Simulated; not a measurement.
# H₂ on a two-dimensional sheet of InAs of the honeycomb type: a line through an energy map

How does the energy of H₂ on a two-dimensional sheet of InAs of the honeycomb type (2 atoms of substrate and one adsorbate in a 1 × 1 cell) vary with distance H3-H4, at height of the H2 axis above the plane of In1 = 1.09 Å?

Method: DFT PBE+D3(BJ), scalar-relativistic, plane waves, PAW.

22 further runs of the same task are left out: 22 set aside as unsound or not needed.

## Step 1: Starting point

It takes space group Cm (No. 8, monoclinic). The conventional cell has a = 7.509 Å, b = 4.335 Å, c = 18.670 Å, α = 90.00°, β = 90.00°, γ = 90.00°. In (site symmetry m) is surrounded by 4 H at 2.48 to 2.75 Å and 3 As at 2.59 Å. As (site symmetry m) has 3 In at 2.59 Å as nearest neighbours. Around H (site symmetry 1) lie 1 H at 0.65 Å.

As a file:

```cif
data_structure
_symmetry_space_group_name_H-M 'P 1'
_symmetry_Int_Tables_number 1
_cell_length_a 4.3354
_cell_length_b 4.3354
_cell_length_c 18.6695
_cell_angle_alpha 90.000
_cell_angle_beta 90.000
_cell_angle_gamma 120.000
_cell_volume 303.89
loop_
_atom_site_label
_atom_site_type_symbol
_atom_site_fract_x
_atom_site_fract_y
_atom_site_fract_z
_atom_site_occupancy
In1 In 0.33333 0.66667 0.25012 1
As1 As 0.66667 0.33333 0.21425 1
H1 H 0.92503 0.00000 0.30850 1
H2 H 0.07497 0.00000 0.30850 1
```

This is the geometry of the first run shown, built on a cell relaxed beforehand with the same method.

## Step 2: Plan of the line

Atoms count from 1 in the order of the input.

H2 lies flat over one site of a rigid substrate while its bond length and height are varied.

First coordinate, distance H3-H4: 8 values from 0.650 to 2.534 Å. Second coordinate, height of the H2 axis above the plane of In1: 9 values from 0.45 to 3.60 Å.

Nothing else is relaxed. Points are written as (first, second).

## Step 3: Point (0.650 Å, 1.09 Å)

The cell repeats along c, and a dipole correction in the vacuum removes the field between the copies.

input.yaml reads:

```yaml
crystal:
  lattice:
    - [4.3353547912, 0.0, 0.0]
    - [-2.1676773956, 3.7545273836, 0.0]
    - [0.0, 0.0, 18.6695326066]
  atoms:
    - { symbol: In, position: [0.3333333333, 0.6666666667, 0.2501151317] }
    - { symbol: As, position: [0.6666666667, 0.3333333333, 0.2142528195] }
    - { symbol: H, position: [-0.0749650295, 0.0, 0.308499025] }
    - { symbol: H, position: [0.0749650295, 0.0, 0.308499025] }
basis:
  ecutwfc: 420
kpoints:
  mp_grid: { grid: [6, 6, 1] }
hamiltonian:
  xc: pbe
  pseudopotentials: { kind: paw, paw: { folder: soft_1 } }
  dispersion: d3bj
scf:
  occupations: { method: gaussian, width: 0.05 }
output:
  forces: true
  eigenvalues: true
  write_density: true
  write_potential: true
  elf: true
  volumetric_format: npy
efield:
  axis: 3
  dipole_correction: true
  ramp_width: 0.04
```

Command:

```
$ dft run input.yaml --threads 1 --pin off --max-ram 3072MiB --backend cpu --events-out ev --progress --plain --runs-dir out
```

The log of the run:

```text
Warning: RAYON_NUM_THREADS=1 ignored (pool sized by the plan → 1); use --threads N
Engine: dft, aarch64-unknown-linux-gnu
Pseudopotentials: kind: paw
Pseudopotential: In, paw, valence charge 13, recommended cutoff 420 eV (normal), <dir>
Pseudopotential: As, paw, valence charge 15, recommended cutoff 420 eV (normal), <dir>
Pseudopotential: H, paw, valence charge 1, recommended cutoff 420 eV (normal), <dir>
Functional definition: PBE
  parameter kappa = 0.804
  parameter beta = 0.06672455060314922
  exchange = pbe_x(kappa = kappa, mu = beta*pi^2/3)
  correlation = pbe_c(beta = beta)
Crystal: 4 atoms, lattice volume = 303.888 Å³
Basis set: ecut = 420 eV, 5961 PW (Γ), exchange–correlation on 60×60×250 points (8 copies of the dense FFT grid, shifted against one another)
Bands: 19, of which v1, the nominal top of the filled ones, is band 15 counted from 1 (14 counted from 0)
Symmetry: 2 space group operations
Space group: Cm (ITA 8), of the structure as read, at distance tolerance 6.7e-5 Å
k-points: 13 of 36 (time reversal used)
Non-local potential: In, projectors of the file, l = 0: 2, l = 1: 2, l = 2: 2, l = 3: 1
Non-local potential: As, projectors of the file, l = 0: 2, l = 1: 2, l = 2: 3, l = 3: 1
Non-local potential: H, projectors of the file, l = 0: 2, l = 1: 1
PAW form: soft (Blöchl's): semilocal exchange-correlation on the pseudo side does not see the compensation charge
PAW one-centre angular grid: In, 590 points (default); XC on 64 Gauss nodes
PAW one-centre angular grid: As, 590 points (default); XC on 64 Gauss nodes
PAW one-centre angular grid: H, 110 points (default); XC on 64 Gauss nodes
Initial density: superposition of atomic densities (neutral atoms: chi_scale 0, normalization atom)
Initial wavefunctions: pseudopotential atomic-orbital guess
Functional: x = pbe(κ = 0.804, μ = 0.2195149727645171), c = pbe(β = 0.06672455060314922)
SCF iter   1: F=—  HF=-10486.264163 eV  |F-HF|=—  |Δ(HF+E_count)|=         —  Δρ=3.40e-2  dr2=3.38e0  ethr=3.10e-3  p=-0.000 e·Å  D=-2.15e-6 V/Å  ΔV_dip=0.00 eV  dr2_dipole=4.13e-2  V_vac-E_F(+/−)=6.00/6.00 eV  ⟨swp⟩=7.2  Hψ=1498  notcnv=0
efield: sawtooth ramp at fractional position 0.7414 (placed from the atoms, in the widest stretch of the axis that holds none; the zero of the levels goes with the place), width 0.0400; the density the first Hamiltonian is built on has a dipole p = -0.000 e·Å; the dipole correction subtracts the counter field D = -2.15e-6 V/Å, which shifts the + side's vacuum level by +0.00 eV against the − side's; the planar-averaged density in the ramp window peaks in size at 2.4e-6 e/Å³
preconditioner: auto → Resta (q_TF=auto, 1.855 Å⁻¹)  ε∞=1.5  [insulator: Δε(μ)=1.284 eV  Ē_g=13.428 eV  σ=0.050 eV  W_gap=1.00  n_scr=40 (ndim 8)  ℏωp=9.5 eV  f_vac=0.709  D(μ)=0.00/eV (n_scr^D=0)  ε∞_Penn≈1.5  vacuum switching on, ρ_ref=1.3e-2 e/Å³]
SCF iter   2: F=—  HF=-10485.262632 eV  |F-HF|=—  |Δ(HF+E_count)|=    1.00e0  Δρ=1.45e-2  dr2=7.47e-1  ethr=3.10e-3  p=0.137 e·Å  D=8.15e-2 V/Å  ΔV_dip=-1.52 eV  dr2_dipole=4.29e-2  V_vac-E_F(+/−)=4.26/5.78 eV  ⟨swp⟩=3.3  Hψ=581  notcnv=0
SCF iter   3: F=—  HF=-10485.150422 eV  |F-HF|=—  |Δ(HF+E_count)|=   1.12e-1  Δρ=6.27e-3  dr2=5.58e-1  ethr=2.49e-3  p=-0.011 e·Å  D=-6.35e-3 V/Å  ΔV_dip=0.12 eV  dr2_dipole=9.94e-2  V_vac-E_F(+/−)=4.97/4.85 eV  ⟨swp⟩=4.8  Hψ=780  notcnv=0
SCF iter   4: F=—  HF=-10485.031755 eV  |F-HF|=—  |Δ(HF+E_count)|=   1.19e-1  Δρ=1.20e-3  dr2=4.45e-3  ethr=1.86e-3  p=0.105 e·Å  D=6.27e-2 V/Å  ΔV_dip=-1.17 eV  dr2_dipole=4.42e-5  V_vac-E_F(+/−)=4.02/5.19 eV  ⟨swp⟩=3.2  Hψ=489  notcnv=0
SCF iter   5: F=—  HF=-10485.032463 eV  |F-HF|=—  |Δ(HF+E_count)|=   7.08e-4  Δρ=5.97e-4  dr2=8.14e-4  ethr=1.48e-5  p=0.106 e·Å  D=6.30e-2 V/Å  ΔV_dip=-1.18 eV  dr2_dipole=4.35e-6  V_vac-E_F(+/−)=3.96/5.14 eV  ⟨swp⟩=2.0  Hψ=399  notcnv=0
SCF iter   6: F=—  HF=-10485.032748 eV  |F-HF|=—  |Δ(HF+E_count)|=   2.85e-4  Δρ=1.05e-4  dr2=3.38e-5  ethr=2.71e-6  p=0.109 e·Å  D=6.52e-2 V/Å  ΔV_dip=-1.22 eV  dr2_dipole=5.07e-7  V_vac-E_F(+/−)=3.91/5.13 eV  ⟨swp⟩=2.8  Hψ=380  notcnv=0
SCF iter   7: F=—  HF=-10485.032755 eV  |F-HF|=—  |Δ(HF+E_count)|=   7.07e-6  Δρ=2.63e-5  dr2=1.73e-6  ethr=1.13e-7  p=0.110 e·Å  D=6.53e-2 V/Å  ΔV_dip=-1.22 eV  dr2_dipole=6.42e-9  V_vac-E_F(+/−)=3.91/5.13 eV  ⟨swp⟩=2.0  Hψ=442  notcnv=0
SCF iter   8: F=—  HF=-10485.032757 eV  |F-HF|=—  |Δ(HF+E_count)|=   2.07e-6  Δρ=8.72e-6  dr2=2.90e-7  ethr=5.77e-9  p=0.110 e·Å  D=6.54e-2 V/Å  ΔV_dip=-1.22 eV  dr2_dipole=6.62e-9  V_vac-E_F(+/−)=3.90/5.13 eV  ⟨swp⟩=2.8  Hψ=427  notcnv=0
SCF iter   9: F=-10485.032757 eV  HF=-10485.032757 eV  |F-HF|=1.17e-8  |Δ(HF+E_count)|=   1.32e-8  Δρ=2.25e-6  dr2=1.09e-8  ethr=3.33e-10  p=0.110 e·Å  D=6.54e-2 V/Å  ΔV_dip=-1.22 eV  dr2_dipole=1.07e-11  V_vac-E_F(+/−)=3.90/5.13 eV  ⟨swp⟩=13.4  Hψ=2180  notcnv=0
SCF 1 converged in 9 iterations: F = -10485.032757 eV  dr2 = 1.09e-8
SCF converged after 9 iterations
Free energy (F): -10485.032757 eV
Harris-Foulkes:  -10485.032757 eV  (|F-HF|=1.17e-8)
Internal energy: -10485.032757 eV  (E = F + TS)
E sigma→0 (E₀):  -10485.032757 eV
Fermi energy:    -2.146917 eV
Dipole field:    D = 0.065359 V/Å  (p = 0.109762 e·Å, saw-weighted, corrected)
Work function:   Φ+ = 3.9047 eV   Φ− = 5.1250 eV
Levels:          The Fermi level and band energies are counted from a zero that moves with the ramp; work functions are not
--- Per-component energies (eV) ---
  E_band       = -606.069078
  E_kinetic    = 345.282325
  E_local      = -15141.703667  (includes V_loc(G=0)·N_el)
  E_nonlocal   = -64.692659
  E_hartree    = 7415.243899
  E_xc         = -231.531372
  E_vxc        = -186.342041  (∫ρ·V_xc dr)
  E_paw        = -6223.406358  (= ΣΔE_a)
  E_vpaw       = -390.034033  (= ΣTr[D̂ρ^β])
  E_aug_tail   = -0.002470  (compensation charges beyond the density's cutoff)
  E_efield     = 0.003587  (sawtooth field / dipole correction)
  E_vefield    = 0.933304  (∫n·V_field dr)
  E_ewald      = 3416.164323
  E_disp       = -0.390366  (pairwise vdW)
  E_smearing   = -0.000000  (= −TS)
  E_closure    = 0.000000  (closes the sum)
  Σ components = -10485.032757   (vs F -10485.032757, Δ=0.00e0)
--- Forces (eV/Å), atoms counted from 1 ---
  atom   1  In    -0.00000000    -0.09442583    -0.51428143
  atom   2  As    -0.00000000    -0.04938115    -0.25883974
  atom   3  H     -4.92119494     0.07190319     0.38657342
  atom   4  H      4.92119494     0.07190319     0.38657342
  max |Σ_I F_I| component: 2.57e-5 eV/Å
--- Band table (eV; the first three rows and the last of 13) ---
  k-point 0: bands = ["-36.9751", "-36.9736", "-36.9416", "-36.9412", "-36.9343", "-16.6852", "-16.5847", "-16.5744", "-16.4896", "-16.4876", "-13.2386", "-9.5991", "-3.5879", "-2.6228", "-2.6186", "-1.6757", "0.6423", "1.4887", "2.0052"]
  k-point 1: bands = ["-36.9752", "-36.9736", "-36.9416", "-36.9412", "-36.9342", "-16.6778", "-16.5859", "-16.5772", "-16.4935", "-16.4809", "-13.0240", "-9.5787", "-4.7349", "-3.3072", "-3.0818", "-0.4242", "0.7893", "2.0494", "2.2371"]
  k-point 2: bands = ["-36.9754", "-36.9734", "-36.9415", "-36.9412", "-36.9341", "-16.6895", "-16.5847", "-16.5669", "-16.5003", "-16.4624", "-12.4505", "-9.6958", "-6.4306", "-3.7557", "-3.2148", "-0.6793", "1.2884", "2.3862", "3.1874"]
  k-point 12: bands = ["-36.9751", "-36.9737", "-36.9417", "-36.9411", "-36.9341", "-16.6972", "-16.5823", "-16.5645", "-16.4992", "-16.4594", "-12.0275", "-9.7865", "-7.2559", "-4.2302", "-3.0520", "-0.8188", "1.6149", "2.7119", "3.6235"]
```

Run time: 9.1 s. Hardware: 1 thread of Arm Neoverse V2, shared host; peak memory 0.43 GiB.

This gives gap on the mesh 0.94 eV; ionisation potential 4.38 eV (top face), 5.60 eV (bottom face); electron affinity 3.43 eV (top face), 4.65 eV (bottom face); dipole along +c 0.110 e·Å per cell.

The maps below are laid out on this run's own conventional cell (a, b, c = 7.509, 4.335, 18.670 Å).

Density in a lattice plane of the grid's cell (edges 7.51 and 18.67 Å, at 0.000 of the third edge), which holds In and As.

Ten even steps from '0' (0.00 e/Å³) to '9' (14.88 e/Å³):
```
0000000000
0000000000
0000000000
0000000000
0000000000
0000000000
0000000000
0000000000
0000000000
0000000000
0000000000
0000000000
0000000000
1000000000
0005300000
0000002900
0000000000
0000000000
0000000000
0000000000
```
Columns run along the first of these edges and rows up along the second, over one cell in 10 and 20 even steps from the bottom left corner. Atoms in the plane (fractional): In at (0.33, 0.25), As at (0.67, 0.21).

ELF in the same plane.

Values, 12 rows by 6 columns:
```
0.00 0.00 0.00 0.00 0.00 0.00
0.00 0.00 0.00 0.00 0.00 0.00
0.00 0.00 0.00 0.00 0.00 0.00
0.00 0.00 0.00 0.00 0.00 0.00
0.00 0.00 0.00 0.00 0.00 0.00
0.00 0.00 0.00 0.00 0.00 0.00
0.02 0.00 0.01 0.00 0.01 0.00
1.00 0.05 0.28 0.21 0.28 0.05
0.13 0.22 0.01 0.45 0.45 0.38
0.01 0.07 0.14 0.62 0.76 0.56
0.00 0.00 0.00 0.08 0.34 0.07
0.00 0.00 0.00 0.00 0.00 0.00
```
Columns run along the first of these edges and rows up along the second, over one cell in 6 and 12 even steps from the bottom left corner. Atoms in the plane (fractional): In at (0.33, 0.25), As at (0.67, 0.21).

Both are smooth fields of the valence electrons: close to the nuclei they are not physical.

The highest ELF values outside the cores: 1.00 at H; 0.83 beside As, off the lines to its neighbours, 1.4 Å from As; 0.73 on the As–In line, 1.1 Å from As.

## Step 4: Variant: symmetry.detect false, mp_grid.grid [8, 8, 1], occupations.method tetrahedron, width left out

input.yaml, as its differences from that of step 3:

```diff
@@ -10,2 +10,3 @@
     - { symbol: H, position: [0.0749650295, 0.0, 0.308499025] }
+  symmetry: { detect: false }
 basis:
@@ -13,3 +14,3 @@
 kpoints:
-  mp_grid: { grid: [6, 6, 1] }
+  mp_grid: { grid: [8, 8, 1] }
 hamiltonian:
@@ -19,3 +20,3 @@
 scf:
-  occupations: { method: gaussian, width: 0.05 }
+  occupations: { method: tetrahedron }
 output:
@@ -23,6 +24,2 @@
   eigenvalues: true
-  write_density: true
-  write_potential: true
-  elf: true
-  volumetric_format: npy
 efield:
```

Command:

```
$ dft run input.yaml --threads 1 --pin off --max-ram 3072MiB --backend cpu --events-out ev --progress --plain --runs-dir out
```

The log of the run (excerpt; [...] marks lines left out):

```text
Warning: output.forces, output.stress, relax.cell or npt_langevin: where a Kohn–Sham band that disperses or a degenerate level is filled in part under the method tetrahedron, the forces or the stress that this run publishes need not agree with its energy (scf.occupations.method in the [...]
Warning: RAYON_NUM_THREADS=1 ignored (pool sized by the plan → 1); use --threads N
[...]
[... 5 set-up lines as earlier in the session ...]
[...]
Crystal: 4 atoms, lattice volume = 303.888 Å³
Basis set: ecut = 420 eV, 5961 PW (Γ), exchange–correlation on 60×60×250 points (8 copies of the dense FFT grid, shifted against one another)
Bands: 19, of which v1, the nominal top of the filled ones, is band 15 counted from 1 (14 counted from 0)
Symmetry: 1 space group operations
[...]
SCF converged after 9 iterations
Stability not checked: this state was not tested for a lower state beside it, because cold or Methfessel-Paxton smearing, or corrected tetrahedra, fill the levels in a way that the test cannot read (fill_not_monotonic; see scf.lower_state_search)
Free energy (F): -10485.040532 eV
[...]
E sigma→0 (E₀):  -10485.040532 eV
Fermi energy:    -2.624612 eV
Dipole field:    D = 0.065667 V/Å  (p = 0.110281 e·Å, saw-weighted, corrected)
Work function:   Φ+ = 4.3804 eV   Φ− = 5.6065 eV
Levels:          The Fermi level and band energies are counted from a zero that moves with the ramp; work functions are not
[...]
--- Forces (eV/Å), atoms counted from 1 ---
  atom   1  In    -0.00000004    -0.09510037    -0.52308706
  atom   2  As    -0.00000006    -0.04841321    -0.25522596
  atom   3  H     -4.91859128     0.07175861     0.38916538
  atom   4  H      4.91859122     0.07175861     0.38916537
[...]
--- Band table (eV; the first three rows and the last of 34) ---
  k-point 0: bands = ["-36.9852", "-36.9838", "-36.9499", "-36.9495", "-36.9421", "-16.6871", "-16.5877", "-16.5773", "-16.4924", "-16.4903", "-13.2439", "-9.6025", "-3.5918", "-2.6289", "-2.6246", "-1.6786", "0.6398", "1.4846", "2.0009"]
[...]
```

It took 16 s on 1 thread of Arm Neoverse V2, shared host; peak memory 0.49 GiB.

```
    run     ending        energy change  gap (eV)  force (eV/Å)  cycles   time
 step 3  converged                    0      0.94          4.94       9  9.1 s
variant  converged  -1.9 meV/atom (σ→0)      0.95          4.93       9   16 s
```

Changing the use of symmetry, k-point mesh and smearing moves the energy by -1.9 meV/atom (σ→0 values). More than one kind of setting changed, and this run alone doesn't tell their shares apart.

## Step 5: Grid point (0.750 Å, 1.09 Å)

input.yaml, as its differences from that of step 3:

```diff
@@ -8,4 +8,4 @@
     - { symbol: As, position: [0.6666666667, 0.3333333333, 0.2142528195] }
-    - { symbol: H, position: [-0.0749650295, 0.0, 0.308499025] }
-    - { symbol: H, position: [0.0749650295, 0.0, 0.308499025] }
+    - { symbol: H, position: [-0.086498111, 0.0, 0.308499025] }
+    - { symbol: H, position: [0.086498111, 0.0, 0.308499025] }
 basis:
@@ -23,6 +23,2 @@
   eigenvalues: true
-  write_density: true
-  write_potential: true
-  elf: true
-  volumetric_format: npy
 efield:
```

Command:

```
$ dft run input.yaml --threads 1 --pin off --max-ram 3072MiB --backend cpu --events-out ev --progress --plain --runs-dir out
```

The log of the run (excerpt; [...] marks lines left out):

```text
Warning: RAYON_NUM_THREADS=1 ignored (pool sized by the plan → 1); use --threads N
[...]
[... 5 set-up lines as earlier in the session ...]
[...]
Crystal: 4 atoms, lattice volume = 303.888 Å³
Basis set: ecut = 420 eV, 5961 PW (Γ), exchange–correlation on 60×60×250 points (8 copies of the dense FFT grid, shifted against one another)
Bands: 19, of which v1, the nominal top of the filled ones, is band 15 counted from 1 (14 counted from 0)
[... 2 set-up lines as earlier in the session ...]
k-points: 13 of 36 (time reversal used)
[...]
SCF converged after 9 iterations
Free energy (F): -10485.269208 eV
[...]
E sigma→0 (E₀):  -10485.269208 eV
Fermi energy:    -2.177705 eV
Dipole field:    D = 0.060990 V/Å  (p = 0.102427 e·Å, saw-weighted, corrected)
Work function:   Φ+ = 3.9855 eV   Φ− = 5.1243 eV
Levels:          The Fermi level and band energies are counted from a zero that moves with the ramp; work functions are not
[...]
--- Forces (eV/Å), atoms counted from 1 ---
  atom   1  In    -0.00000000    -0.10223677    -0.48845459
  atom   2  As    -0.00000000    -0.07144380    -0.28155083
  atom   3  H     -0.32253440     0.08683991     0.38503297
  atom   4  H      0.32253440     0.08683991     0.38503297
[...]
--- Band table (eV; the first three rows and the last of 13) ---
  k-point 0: bands = ["-37.0190", "-37.0169", "-36.9850", "-36.9846", "-36.9769", "-16.7159", "-16.6186", "-16.6059", "-16.5213", "-16.5191", "-13.2554", "-9.1836", "-3.4327", "-2.6613", "-2.6575", "-1.6984", "0.6891", "1.2039", "1.9638"]
[...]
```

Run time: 8 s. Hardware: 1 thread of Arm Neoverse V2, shared host; peak memory 0.43 GiB.

From the log: gap on the mesh 0.96 eV; ionisation potential 4.47 eV (top face), 5.60 eV (bottom face); electron affinity 3.51 eV (top face), 4.65 eV (bottom face); dipole along +c 0.102 e·Å per cell.

## Step 6: The run at (0.909 Å, 1.09 Å)

input.yaml, as its differences from that of step 5:

```diff
@@ -8,4 +8,4 @@
     - { symbol: As, position: [0.6666666667, 0.3333333333, 0.2142528195] }
-    - { symbol: H, position: [-0.086498111, 0.0, 0.308499025] }
-    - { symbol: H, position: [0.086498111, 0.0, 0.308499025] }
+    - { symbol: H, position: [-0.1048357105, 0.0, 0.308499025] }
+    - { symbol: H, position: [0.1048357105, 0.0, 0.308499025] }
 basis:
```

Command:

```
$ dft run input.yaml --threads 1 --pin off --max-ram 3072MiB --backend cpu --events-out ev --progress --plain --runs-dir out
```

The log of the run (excerpt; [...] marks lines left out):

```text
Warning: RAYON_NUM_THREADS=1 ignored (pool sized by the plan → 1); use --threads N
[...]
[... 5 set-up lines as earlier in the session ...]
[...]
Crystal: 4 atoms, lattice volume = 303.888 Å³
Basis set: ecut = 420 eV, 5961 PW (Γ), exchange–correlation on 60×60×250 points (8 copies of the dense FFT grid, shifted against one another)
Bands: 19, of which v1, the nominal top of the filled ones, is band 15 counted from 1 (14 counted from 0)
[... 2 set-up lines as earlier in the session ...]
k-points: 13 of 36 (time reversal used)
[...]
SCF converged after 9 iterations
Free energy (F): -10485.064427 eV
[...]
E sigma→0 (E₀):  -10485.064427 eV
Fermi energy:    -2.242279 eV
Dipole field:    D = 0.051503 V/Å  (p = 0.086494 e·Å, saw-weighted, corrected)
Work function:   Φ+ = 4.1532 eV   Φ− = 5.1149 eV
Levels:          The Fermi level and band energies are counted from a zero that moves with the ramp; work functions are not
[...]
--- Forces (eV/Å), atoms counted from 1 ---
  atom   1  In    -0.00000000    -0.13638838    -0.45962187
  atom   2  As    -0.00000000    -0.11448549    -0.31825328
  atom   3  H      2.29784983     0.12543769     0.38894096
  atom   4  H     -2.29784983     0.12543769     0.38894096
[...]
--- Band table (eV; the first three rows and the last of 13) ---
  k-point 0: bands = ["-37.1183", "-37.1150", "-37.0829", "-37.0828", "-37.0726", "-16.7822", "-16.6904", "-16.6742", "-16.5892", "-16.5871", "-13.3154", "-8.6627", "-3.1876", "-2.7411", "-2.7383", "-1.7470", "0.6296", "0.7915", "1.8932"]
[...]
```

Run time: 8.1 s. Hardware: 1 thread of Arm Neoverse V2, shared host; peak memory 0.43 GiB.

Read from this run: gap on the mesh 0.99 eV; ionisation potential 4.65 eV (top face), 5.61 eV (bottom face); electron affinity 3.66 eV (top face), 4.62 eV (bottom face); dipole along +c 0.086 e·Å per cell.

## Step 7: Point (1.155 Å, 1.09 Å)

input.yaml, as its differences from that of step 6:

```diff
@@ -8,4 +8,4 @@
     - { symbol: As, position: [0.6666666667, 0.3333333333, 0.2142528195] }
-    - { symbol: H, position: [-0.1048357105, 0.0, 0.308499025] }
-    - { symbol: H, position: [0.1048357105, 0.0, 0.308499025] }
+    - { symbol: H, position: [-0.133207091, 0.0, 0.308499025] }
+    - { symbol: H, position: [0.133207091, 0.0, 0.308499025] }
 basis:
```

Command:

```
$ dft run input.yaml --threads 1 --pin off --max-ram 3072MiB --backend cpu --events-out ev --progress --plain --runs-dir out
```

The log of the run (excerpt; [...] marks lines left out):

```text
[...]
SCF converged after 8 iterations
Free energy (F): -10484.293745 eV
[...]
E sigma→0 (E₀):  -10484.293745 eV
Fermi energy:    -2.289298 eV
Dipole field:    D = 0.031504 V/Å  (p = 0.052907 e·Å, saw-weighted, corrected)
Work function:   Φ+ = 4.4081 eV   Φ− = 4.9964 eV
Levels:          The Fermi level and band energies are counted from a zero that moves with the ramp; work functions are not
[...]
--- Forces (eV/Å), atoms counted from 1 ---
  atom   1  In    -0.00000000    -0.06724346    -0.23676500
  atom   2  As    -0.00000000    -0.19600640    -0.36686392
  atom   3  H      3.29561426     0.13161891     0.30189525
  atom   4  H     -3.29561426     0.13161891     0.30189525
[...]
--- Band table (eV; the first three rows and the last of 13) ---
  k-point 0: bands = ["-37.3379", "-37.3326", "-37.2990", "-37.2958", "-37.2818", "-16.9152", "-16.8334", "-16.8135", "-16.7260", "-16.7251", "-13.4668", "-8.1292", "-2.9925", "-2.9155", "-2.7562", "-1.8223", "-0.3952", "1.0266", "1.7787"]
[...]
```

Run time: 8.1 s. Hardware: 1 thread of Arm Neoverse V2, shared host; peak memory 0.42 GiB.

From the log: gap on the mesh 0.93 eV; ionisation potential 4.88 eV (top face), 5.46 eV (bottom face); electron affinity 3.94 eV (top face), 4.53 eV (bottom face); dipole along +c 0.053 e·Å per cell.

[end of part 1 of 2]
